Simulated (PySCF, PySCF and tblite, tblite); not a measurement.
# C6H6GeS: telling isomers apart by computed NMR, part 3 of 4

PySCF and tblite. Atoms count from 0. The steps go on from the part before.

## 14. GFN2-xTB relaxation, isomer E, conformer 1

The job: settings as JSON, then the geometry in Å.

```
{"job": {"xc": "GFN2-xTB", "basis": "xTB", "kind": "relax"}, "charge": 0, "multiplicity": 1}
C      3.876600     0.955100     0.228200
C      2.771300     0.454700     0.165300
C      1.484600    -0.158400     0.114100
C      0.267500     0.512900     0.271800
C     -0.836000    -0.350300     0.169200
Ge    -2.653700     0.262900     0.285600
C     -0.499500    -1.665300    -0.120900
S      1.183500    -1.773900    -0.193400
H      4.831600     1.400600     0.277600
H      0.182400     1.565100     0.484500
H     -3.546600    -0.885500     0.820800
H     -2.722000     1.467700     1.259400
H     -3.147300     0.697600    -1.105600
H     -1.193000    -2.483700    -0.264600
```

What it wrote:

```text
step      E/eV     max force
  0    -570.45411    2.780
  1    -570.61532    2.028
  2    -570.59740    3.696
  3    -570.68197    0.501
  4    -570.69741    0.526
  5    -570.71355    0.642
  6    -570.71905    0.257
  7    -570.72343    0.169
  8    -570.72593    0.220
  9    -570.72735    0.126
 10    -570.72832    0.117
 11    -570.72911    0.125
 12    -570.72972    0.110
 13    -570.73024    0.077
 14    -570.73072    0.075
 15    -570.73111    0.080
 16    -570.73133    0.053
 17    -570.73144    0.036
 18    -570.73144    0.036
 19    -570.73149    0.031
 20    -570.73154    0.120
 21    -570.73166    0.037
 22    -570.73169    0.027
 23    -570.73179    0.019
 24    -570.73184    0.031
 25    -570.73190    0.030
 26    -570.73196    0.025
 27    -570.73204    0.028
 28    -570.73214    0.028
 29    -570.73228    0.044
 30    -570.73245    0.047
 31    -570.73258    0.033
 32    -570.73266    0.019
 33    -570.73271    0.018
 34    -570.73276    0.018
 35    -570.73281    0.016
 36    -570.73284    0.010
 37    -570.73286    0.010
 38    -570.73287    0.011
 39    -570.73289    0.012
 40    -570.73292    0.017
 41    -570.73297    0.019
 42    -570.73302    0.019
 43    -570.73307    0.018
 44    -570.73313    0.021
 45    -570.73317    0.022
 46    -570.73321    0.015
 47    -570.73324    0.015
 48    -570.73326    0.014
 49    -570.73329    0.019
 50    -570.73334    0.021
 51    -570.73338    0.016
 52    -570.73341    0.012
 53    -570.73343    0.010
 54    -570.73344    0.010
 55    -570.73346    0.013
 56    -570.73347    0.014
 57    -570.73349    0.010
 58    -570.73350    0.008
 59    -570.73351    0.009
 60    -570.73352    0.009
 61    -570.73353    0.012
 62    -570.73355    0.012
 63    -570.73358    0.013
 64    -570.73361    0.015
 65    -570.73365    0.015
 66    -570.73369    0.020
 67    -570.73375    0.023
 68    -570.73382    0.028
 69    -570.73392    0.032
 70    -570.73408    0.043
 71    -570.73434    0.049
 72    -570.73467    0.060
 73    -570.73498    0.046
 74    -570.73499    0.058
 75    -570.73519    0.035
 76    -570.73528    0.033
 77    -570.73536    0.031
 78    -570.73559    0.034
 79    -570.73582    0.033
 80    -570.73616    0.027
 81    -570.73627    0.025
 82    -570.73634    0.025
 83    -570.73643    0.024
 84    -570.73660    0.048
 85    -570.73679    0.149
 86    -570.73704    0.043
 87    -570.73715    0.041
 88    -570.73724    0.037
 89    -570.73734    0.018
 90    -570.73744    0.035
 91    -570.73751    0.030
 92    -570.73755    0.018
 93    -570.73760    0.023
 94    -570.73767    0.033
 95    -570.73772    0.024
 96    -570.73775    0.008
 97    -570.73777    0.006
 98    -570.73777    0.006
 99    -570.73777    0.006
100    -570.73778    0.004
101    -570.73779    0.006
102    -570.73779    0.006
103    -570.73779    0.004
```

The energy fell by 0.284 eV, and the atoms moved 0.30 Å (root mean square).

## 15. Shieldings, isomer E, conformer 1: PBE0/pcSseg-1

The job: settings as JSON, then the geometry in Å.

```
{"job": {"xc": "PBE0", "basis": "pcSseg-1", "kind": "nmr", "pop": false}, "charge": 0, "multiplicity": 1}
C      3.859064     0.920181     0.141315
C      2.752160     0.451802     0.127133
C      1.470655    -0.108675     0.117305
C      0.270084     0.539788     0.187245
C     -0.842905    -0.333000     0.163480
Ge    -2.685532     0.263742     0.259228
C     -0.455371    -1.636347     0.073350
S      1.249302    -1.834273     0.016827
H      4.818260     1.343500     0.154422
H      0.185443     1.611481     0.254869
H     -3.604255    -0.910148     0.219194
H     -2.926148     1.025156     1.521545
H     -3.008146     1.172465    -0.881562
H     -1.083288    -2.506144     0.037686
```

What it wrote:

```text
coarse grid: 59648 points
cycle   1  E = -2706.3314663223  dE =  7.674e-01  |g| = 9.090e-01  |ddm| = 4.214e+00
cycle   2  E = -2706.3031507765  dE =  2.832e-02  |g| = 9.221e-01  |ddm| = 1.257e+00
cycle   3  E = -2706.3966105827  dE = -9.346e-02  |g| = 1.730e-01  |ddm| = 8.146e-01
cycle   4  E = -2706.4028545948  dE = -6.244e-03  |g| = 8.481e-02  |ddm| = 2.938e-01
cycle   5  E = -2706.4046013717  dE = -1.747e-03  |g| = 1.179e-02  |ddm| = 9.724e-02
cycle   6  E = -2706.4046196332  dE = -1.826e-05  |g| = 7.094e-03  |ddm| = 1.721e-02
cycle   7  E = -2706.4046315487  dE = -1.192e-05  |g| = 2.079e-03  |ddm| = 8.140e-03
cycle   8  E = -2706.4046325946  dE = -1.046e-06  |g| = 4.915e-04  |ddm| = 1.954e-03
final grid: 124264 points
cycle   9  E = -2706.4046410040  dE =  9.572e-08  |g| = 8.189e-04  |ddm| = 2.638e-03
cycle  10  E = -2706.4046405433  dE =  4.607e-07  |g| = 1.556e-03  |ddm| = 1.865e-03
cycle  11  E = -2706.4046411663  dE = -6.230e-07  |g| = 1.782e-04  |ddm| = 1.261e-03
cycle  12  E = -2706.4046411740  dE = -7.738e-09  |g| = 2.542e-05  |ddm| = 1.842e-04
cycle  13  E = -2706.4046411742  dE = -1.746e-10  |g| = 6.612e-06  |ddm| = 3.743e-05
converged SCF energy = -2706.4046411742

GIAO shielding tensors (ppm)
atom      isotropic    diamagn.    paramagn.     s11        s22        s33       span
  0 C       92.996     259.247    -166.251     28.626     55.917    194.443    165.817
  1 C      105.732     239.774    -134.043      5.533      9.200    302.462    296.929
  2 C       53.542     267.653    -214.110    -22.760     54.173    129.214    151.974
  3 C       42.543     250.153    -207.611    -44.848     35.790    136.686    181.534
  4 C       53.816     259.921    -206.105    -16.495     22.122    155.820    172.315
  5 Ge    1579.756    2752.826   -1173.070   1500.707   1556.618   1681.944    181.237
  6 C       43.363     257.878    -214.515    -46.968     46.724    130.334    177.302
  7 S      213.731    1055.820    -842.089     62.087    219.886    359.219    297.131
  8 H       28.480      33.642      -5.162     24.375     25.050     36.016     11.641
  9 H       24.182      32.478      -8.296     20.277     23.546     28.723      8.446
 10 H       27.742      27.868      -0.127     20.389     23.557     39.278     18.889
 11 H       27.526      27.663      -0.137     20.646     22.753     39.180     18.534
 12 H       27.520      27.743      -0.223     20.658     22.719     39.182     18.524
 13 H       24.498      31.502      -7.004     20.527     25.622     27.346      6.819
```

It took 29 s on 1 thread of Arm Neoverse V1, shared host; peak memory 0.95 GiB.

Key values: HOMO -6.72 eV, LUMO -1.31 eV; dipole 0.43 D.

## 16. Averages, isomer E: properties at PBE0/pcSseg-1

The job: settings as JSON, then the geometry in Å.

```
{"job": {"study": "conf", "smiles": "C#Cc1c[c]([GeH3])cs1", "search": {"seed": 3048, "n_embed": 45, "ff_keep": 10, "window": 2.5, "nmax": 3, "temps": [250, 298.15, 350], "t_ref": 298.15, "order": 0.001}, "level": {"nmr": {"xc": "PBE0", "basis": "pcSseg-1"}}, "kind": "conf"}, "charge": 0, "multiplicity": 1}
C      3.859064     0.920181     0.141315
C      2.752160     0.451802     0.127133
C      1.470655    -0.108675     0.117305
C      0.270084     0.539788     0.187245
C     -0.842905    -0.333000     0.163480
Ge    -2.685532     0.263742     0.259228
C     -0.455371    -1.636347     0.073350
S      1.249302    -1.834273     0.016827
H      4.818260     1.343500     0.154422
H      0.185443     1.611481     0.254869
H     -3.604255    -0.910148     0.219194
H     -2.926148     1.025156     1.521545
H     -3.008146     1.172465    -0.881562
H     -1.083288    -2.506144     0.037686
```

What it wrote:

```text
conformer  sym    E(xTB)   E(DFT)   G(298.15 K)  weight  dipole/D
    1     Cs      0.000    0.000    0.000   1.0000    0.432

mean shielding (ppm) by class
class atoms           250 K   298.15 K      350 K
  0 C  0             92.996     92.996     92.996
  1 C  1            105.732    105.732    105.732
  2 C  2             53.542     53.542     53.542
  3 C  3             42.543     42.543     42.543
  4 C  4             53.816     53.816     53.816
  5 Ge 5           1579.756   1579.756   1579.756
  6 C  6             43.364     43.364     43.364
  7 S  7            213.731    213.731    213.731
  8 H  8              28.48      28.48      28.48
  9 H  9             24.182     24.182     24.182
 10 H  10,11,12      27.596     27.596     27.596
 11 H  13            24.498     24.498     24.498
```

The search (ETKDG and KDG, UFF, GFN2-xTB) embedded 45 structures, kept 1 distinct ones after the force field and 1 after xTB; 1 was carried on (window 2.5 kcal/mol at the search's own energies). Energies: PBE0/pcSseg-1 with D3(BJ).

The conformers at 298 K:

```csv
no.,group,mirror pair,ΔE xTB,ΔE DFT,ΔG,weight (%),μ (D),"A, B, C (GHz)"
1,Cs,no,0.00,0.00,0.00,100.0,0.43,"3.05, 0.55, 0.47"
```

Energies in kcal/mol. ΔG holds xTB vibrations and rotation, symmetry numbers and mirror pairs.

Shifts against references run at the same level (73Ge GeMe4 1331, 13C TMS 186.9, 33S CS2 504, 1H TMS 31.72 ppm of shielding), by class of atoms, at 298 K:

```
        atoms                                          environment  average
           C3                                          aromatic CH    144.4
           C6                  aromatic CH next to the ring sulfur    143.6
           C2  substituted aromatic carbon next to the ring sulfur    133.4
           C4                          substituted aromatic carbon    133.1
           C0                               terminal alkyne carbon     93.9
           C1                                        alkyne carbon     81.2
           H9                           hydrogen on an aromatic CH     7.54
          H13   hydrogen on an aromatic CH next to the ring sulfur     7.22
H10, H11, H12                  hydrogen on a germanium bonded to C     4.12
           H8                 hydrogen on a terminal alkyne carbon     3.24
          Ge5                           germanium bonded to C, 3 H     -249
           S7                                 aromatic ring sulfur      290
```

Effective distances for nuclear Overhauser effects, ⟨r⁻⁶⟩^(−1/6) over all pairs of two classes (Å): H10···H13 3.46; H9···H10 3.60.

## 17. Shieldings, isomer B, conformer 1: LC-wPBE/pcSseg-1 in dimethylsulfoxide

The job: settings as JSON, then the geometry in Å.

```
{"job": {"xc": "LC-wPBE", "basis": "pcSseg-1", "solvent": "dimethylsulfoxide", "kind": "nmr", "pop": false}, "charge": 0, "multiplicity": 1}
C      2.531192    -1.239917     0.216652
C      1.711076    -0.367332     0.120259
C      0.713770     0.621545     0.006784
C      0.947639     1.963894    -0.052842
S     -0.505673     2.866830    -0.189134
C     -1.438190     1.418629    -0.164603
C     -0.679395     0.298565    -0.058426
Ge    -1.347634    -1.520289     0.001670
H      3.263491    -1.986281     0.301452
H      1.892411     2.470635    -0.024573
H     -2.507318     1.483530    -0.231642
H     -0.945817    -2.186086     1.274955
H     -2.837277    -1.503406    -0.091418
H     -0.798952    -2.320791    -1.131301
```

What it wrote:

```text
coarse grid: 59648 points
cycle   1  E = -2706.4538413915  dE =  1.147e+00  |g| = 9.483e-01  |ddm| = 4.087e+00
cycle   2  E = -2706.4900912871  dE = -3.625e-02  |g| = 7.928e-01  |ddm| = 9.697e-01
cycle   3  E = -2706.5339762657  dE = -4.388e-02  |g| = 7.722e-02  |ddm| = 4.384e-01
cycle   4  E = -2706.5349091791  dE = -9.329e-04  |g| = 1.773e-02  |ddm| = 1.369e-01
cycle   5  E = -2706.5350036163  dE = -9.444e-05  |g| = 9.635e-03  |ddm| = 4.014e-02
cycle   6  E = -2706.5350285578  dE = -2.494e-05  |g| = 2.799e-03  |ddm| = 1.662e-02
cycle   7  E = -2706.5350310992  dE = -2.541e-06  |g| = 8.778e-04  |ddm| = 4.467e-03
final grid: 124264 points
cycle   8  E = -2706.5351356392  dE = -4.602e-07  |g| = 8.830e-04  |ddm| = 3.152e-03
cycle   9  E = -2706.5351357262  dE = -8.701e-08  |g| = 9.651e-04  |ddm| = 1.665e-03
cycle  10  E = -2706.5351359442  dE = -2.180e-07  |g| = 1.303e-04  |ddm| = 8.190e-04
cycle  11  E = -2706.5351359605  dE = -1.632e-08  |g| = 8.330e-05  |ddm| = 3.226e-04
cycle  12  E = -2706.5351359679  dE = -7.420e-09  |g| = 2.260e-05  |ddm| = 3.094e-04
cycle  13  E = -2706.5351359682  dE = -3.329e-10  |g| = 8.041e-06  |ddm| = 6.043e-05
converged SCF energy = -2706.5351359682

GIAO shielding tensors (ppm)
atom      isotropic    diamagn.    paramagn.     s11        s22        s33       span
  0 C       96.228     258.201    -161.973     24.803     47.967    215.913    191.110
  1 C      105.440     250.769    -145.330      1.221      9.337    305.761    304.541
  2 C       58.309     256.964    -198.655    -27.850     58.736    144.040    171.890
  3 C       39.742     250.888    -211.146    -57.792     30.617    146.401    204.194
  4 S      256.623    1055.713    -799.090    103.975    278.214    387.681    283.705
  5 C       40.893     256.996    -216.104    -58.039     39.152    141.564    199.603
  6 C       50.005     259.886    -209.880    -30.839     22.241    158.614    189.453
  7 Ge    1588.417    2753.148   -1164.731   1521.863   1570.748   1672.641    150.778
  8 H       28.445      33.650      -5.205     23.270     24.628     37.437     14.167
  9 H       23.673      30.145      -6.472     20.344     25.023     25.652      5.308
 10 H       23.965      30.542      -6.578     19.650     25.414     26.831      7.182
 11 H       27.685      28.330      -0.645     20.614     23.320     39.123     18.508
 12 H       27.738      28.446      -0.708     20.097     23.283     39.833     19.736
 13 H       27.688      28.336      -0.648     20.608     23.331     39.124     18.517
```

Wall time 37 s (1 thread of Arm Neoverse V1, shared host); peak memory 1.1 GiB.

This run: HOMO -9.41 eV, LUMO 1.06 eV; dipole 0.49 D.

## 18. The ensemble, isomer B: properties at LC-wPBE/pcSseg-1 in dimethylsulfoxide

The job: settings as JSON, then the geometry in Å.

```
{"job": {"study": "conf", "smiles": "C#Cc1csc[c]1[GeH3]", "search": {"seed": 3048, "n_embed": 45, "ff_keep": 10, "window": 2.5, "nmax": 3, "temps": [250, 298.15, 350], "t_ref": 298.15, "order": 0.001}, "level": {"nmr": {"xc": "LC-wPBE", "basis": "pcSseg-1", "solvent": "dimethylsulfoxide"}, "change": "LC-wPBE/pcSseg-1; solvent dimethylsulfoxide"}, "kind": "conf"}, "charge": 0, "multiplicity": 1}
C      2.531192    -1.239917     0.216652
C      1.711076    -0.367332     0.120259
C      0.713770     0.621545     0.006784
C      0.947639     1.963894    -0.052842
S     -0.505673     2.866830    -0.189134
C     -1.438190     1.418629    -0.164603
C     -0.679395     0.298565    -0.058426
Ge    -1.347634    -1.520289     0.001670
H      3.263491    -1.986281     0.301452
H      1.892411     2.470635    -0.024573
H     -2.507318     1.483530    -0.231642
H     -0.945817    -2.186086     1.274955
H     -2.837277    -1.503406    -0.091418
H     -0.798952    -2.320791    -1.131301
```

What it wrote:

```text
conformer  sym    E(xTB)   E(DFT)   G(298.15 K)  weight  dipole/D
    1     Cs      0.000    0.000    0.000   1.0000    0.491

mean shielding (ppm) by class
class atoms           250 K   298.15 K      350 K
  0 C  0             96.228     96.228     96.228
  1 C  1            105.439    105.439    105.439
  2 C  2             58.309     58.309     58.309
  3 C  3             39.742     39.742     39.742
  4 S  4            256.623    256.623    256.623
  5 C  5             40.892     40.892     40.892
  6 C  6             50.005     50.005     50.005
  7 Ge 7           1588.418   1588.418   1588.418
  8 H  8             28.445     28.445     28.445
  9 H  9             23.673     23.673     23.673
 10 H  10            23.965     23.965     23.965
 11 H  11,12,13      27.704     27.704     27.704
```

Against the first level, at 298 K (shieldings, ppm; largest changes first):

```
atoms  PBE0/pcSseg-1  LC-wPBE/pcSseg-1 in dimethylsulfoxide  change
   C3           45.9                                   39.7    -6.1
  Ge7           1583                                   1588      +6
   C5           46.6                                   40.9    -5.7
   S4            254                                    257      +2
   C1          103.3                                  105.4    +2.2
   C6           48.0                                   50.0    +2.0
   C0           97.9                                   96.2    -1.7
   C2           56.9                                   58.3    +1.4
  H10          24.44                                  23.96   -0.48
   H9          24.14                                  23.67   -0.47
```

Weights: from PBE0/pcSseg-1 energies 1: 100 %; from LC-wPBE/pcSseg-1 in dimethylsulfoxide energies 1: 100 % (with a dispersion term where the level has one and the same thermal terms, so they don't follow from the SCF energies alone).

## 19. Shieldings, isomer E, conformer 1: B97-2/6-31G*

The job: settings as JSON, then the geometry in Å.

```
{"job": {"xc": "B97-2", "basis": "6-31G*", "kind": "nmr", "pop": false}, "charge": 0, "multiplicity": 1}
C      3.867282     0.922257     0.136032
C      2.763369     0.440654     0.129477
C      1.472484    -0.118754     0.123532
C      0.276003     0.545646     0.195575
C     -0.848382    -0.327432     0.167636
Ge    -2.686936     0.264073     0.257267
C     -0.454513    -1.639774     0.073645
S      1.247206    -1.829436     0.019048
H      4.834105     1.349688     0.142024
H      0.199568     1.625456     0.266388
H     -3.598594    -0.913689     0.214033
H     -2.952956     1.023808     1.513105
H     -3.026625     1.168505    -0.879258
H     -1.092688    -2.511475     0.033533
```

What it wrote:

```text
coarse grid: 59648 points
cycle   1  E = -2707.4773327177  dE =  7.822e-01  |g| = 4.555e-01  |ddm| = 4.706e+00
cycle   2  E = -2707.4572316065  dE =  2.010e-02  |g| = 5.354e-01  |ddm| = 1.131e+00
cycle   3  E = -2707.5189029160  dE = -6.167e-02  |g| = 1.405e-01  |ddm| = 7.524e-01
cycle   4  E = -2707.5246533182  dE = -5.750e-03  |g| = 3.233e-02  |ddm| = 2.159e-01
cycle   5  E = -2707.5248650315  dE = -2.117e-04  |g| = 1.259e-02  |ddm| = 4.001e-02
cycle   6  E = -2707.5248892920  dE = -2.426e-05  |g| = 6.537e-03  |ddm| = 1.937e-02
cycle   7  E = -2707.5249000834  dE = -1.079e-05  |g| = 1.438e-03  |ddm| = 7.745e-03
cycle   8  E = -2707.5249005693  dE = -4.859e-07  |g| = 3.743e-04  |ddm| = 1.474e-03
final grid: 124264 points
cycle   9  E = -2707.5248671232  dE =  6.238e-08  |g| = 6.623e-04  |ddm| = 3.044e-03
cycle  10  E = -2707.5248667498  dE =  3.734e-07  |g| = 1.332e-03  |ddm| = 1.908e-03
cycle  11  E = -2707.5248672389  dE = -4.891e-07  |g| = 1.422e-04  |ddm| = 1.301e-03
cycle  12  E = -2707.5248672439  dE = -4.989e-09  |g| = 2.160e-05  |ddm| = 1.583e-04
cycle  13  E = -2707.5248672440  dE = -1.182e-10  |g| = 4.624e-06  |ddm| = 3.324e-05
converged SCF energy = -2707.5248672440

GIAO shielding tensors (ppm)
atom      isotropic    diamagn.    paramagn.     s11        s22        s33       span
  0 C      115.048     287.370    -172.322     58.336     82.113    204.696    146.360
  1 C      126.064     232.814    -106.750     37.301     43.428    297.464    260.164
  2 C       75.509     274.156    -198.647      9.303     74.688    142.536    133.233
  3 C       64.012     257.556    -193.544    -12.548     56.993    147.590    160.138
  4 C       74.193     246.978    -172.785     13.142     44.936    164.502    151.361
  5 Ge    1709.575    2760.715   -1051.140   1637.509   1688.535   1802.680    165.171
  6 C       64.189     264.101    -199.912    -17.363     66.580    143.350    160.713
  7 S      295.094    1059.254    -764.160    169.635    312.672    402.975    233.340
  8 H       29.449      32.091      -2.642     25.612     26.418     36.317     10.706
  9 H       25.096      32.106      -7.010     20.926     24.824     29.536      8.610
 10 H       28.353      29.395      -1.042     20.926     24.241     39.892     18.965
 11 H       28.240      29.623      -1.383     21.312     23.329     40.079     18.766
 12 H       28.237      29.914      -1.677     21.328     23.300     40.083     18.755
 13 H       25.424      30.098      -4.673     21.107     26.967     28.200      7.093
```

It took 20 s on 1 thread of Arm Neoverse V1, shared host; peak memory 0.75 GiB.

This run: HOMO -6.18 eV, LUMO -0.99 eV; dipole 0.35 D.

## 20. Single-point energy, isomer E, conformer 1: B3LYP/def2-SVP

The job, as its differences from that of step 19:

```diff
@@ -1,2 +1,2 @@
-{"job": {"xc": "B97-2", "basis": "6-31G*", "kind": "nmr", "pop": false}, "charge": 0, "multiplicity": 1}
+{"job": {"xc": "B3LYP", "basis": "def2-SVP", "kind": "sp"}, "charge": 0, "multiplicity": 1}
 C      3.867282     0.922257     0.136032
```

What it wrote:

```text
coarse grid: 59648 points
cycle   1  E = -2706.7997517347  dE =  6.966e-01  |g| = 5.518e-01  |ddm| = 4.752e+00
cycle   2  E = -2706.7624329869  dE =  3.732e-02  |g| = 6.756e-01  |ddm| = 1.282e+00
cycle   3  E = -2706.8496496134  dE = -8.722e-02  |g| = 1.608e-01  |ddm| = 8.995e-01
cycle   4  E = -2706.8570364558  dE = -7.387e-03  |g| = 3.610e-02  |ddm| = 2.513e-01
cycle   5  E = -2706.8573095085  dE = -2.731e-04  |g| = 1.307e-02  |ddm| = 4.713e-02
cycle   6  E = -2706.8573381171  dE = -2.861e-05  |g| = 7.199e-03  |ddm| = 1.983e-02
cycle   7  E = -2706.8573510879  dE = -1.297e-05  |g| = 1.780e-03  |ddm| = 7.935e-03
cycle   8  E = -2706.8573518596  dE = -7.717e-07  |g| = 4.404e-04  |ddm| = 1.859e-03
final grid: 124264 points
cycle   9  E = -2706.8573233638  dE =  1.147e-07  |g| = 8.242e-04  |ddm| = 2.396e-03
cycle  10  E = -2706.8573227125  dE =  6.513e-07  |g| = 1.743e-03  |ddm| = 2.391e-03
cycle  11  E = -2706.8573235407  dE = -8.282e-07  |g| = 1.883e-04  |ddm| = 1.621e-03
cycle  12  E = -2706.8573235496  dE = -8.901e-09  |g| = 3.247e-05  |ddm| = 2.094e-04
cycle  13  E = -2706.8573235499  dE = -2.692e-10  |g| = 5.959e-06  |ddm| = 4.106e-05
converged SCF energy = -2706.8573235499
```

Wall time 11 s (1 thread of Arm Neoverse V1, shared host); peak memory 0.67 GiB.

Key values: HOMO -6.37 eV, LUMO -1.28 eV; dipole 0.28 D.

(Continued in part 4 of 4.)
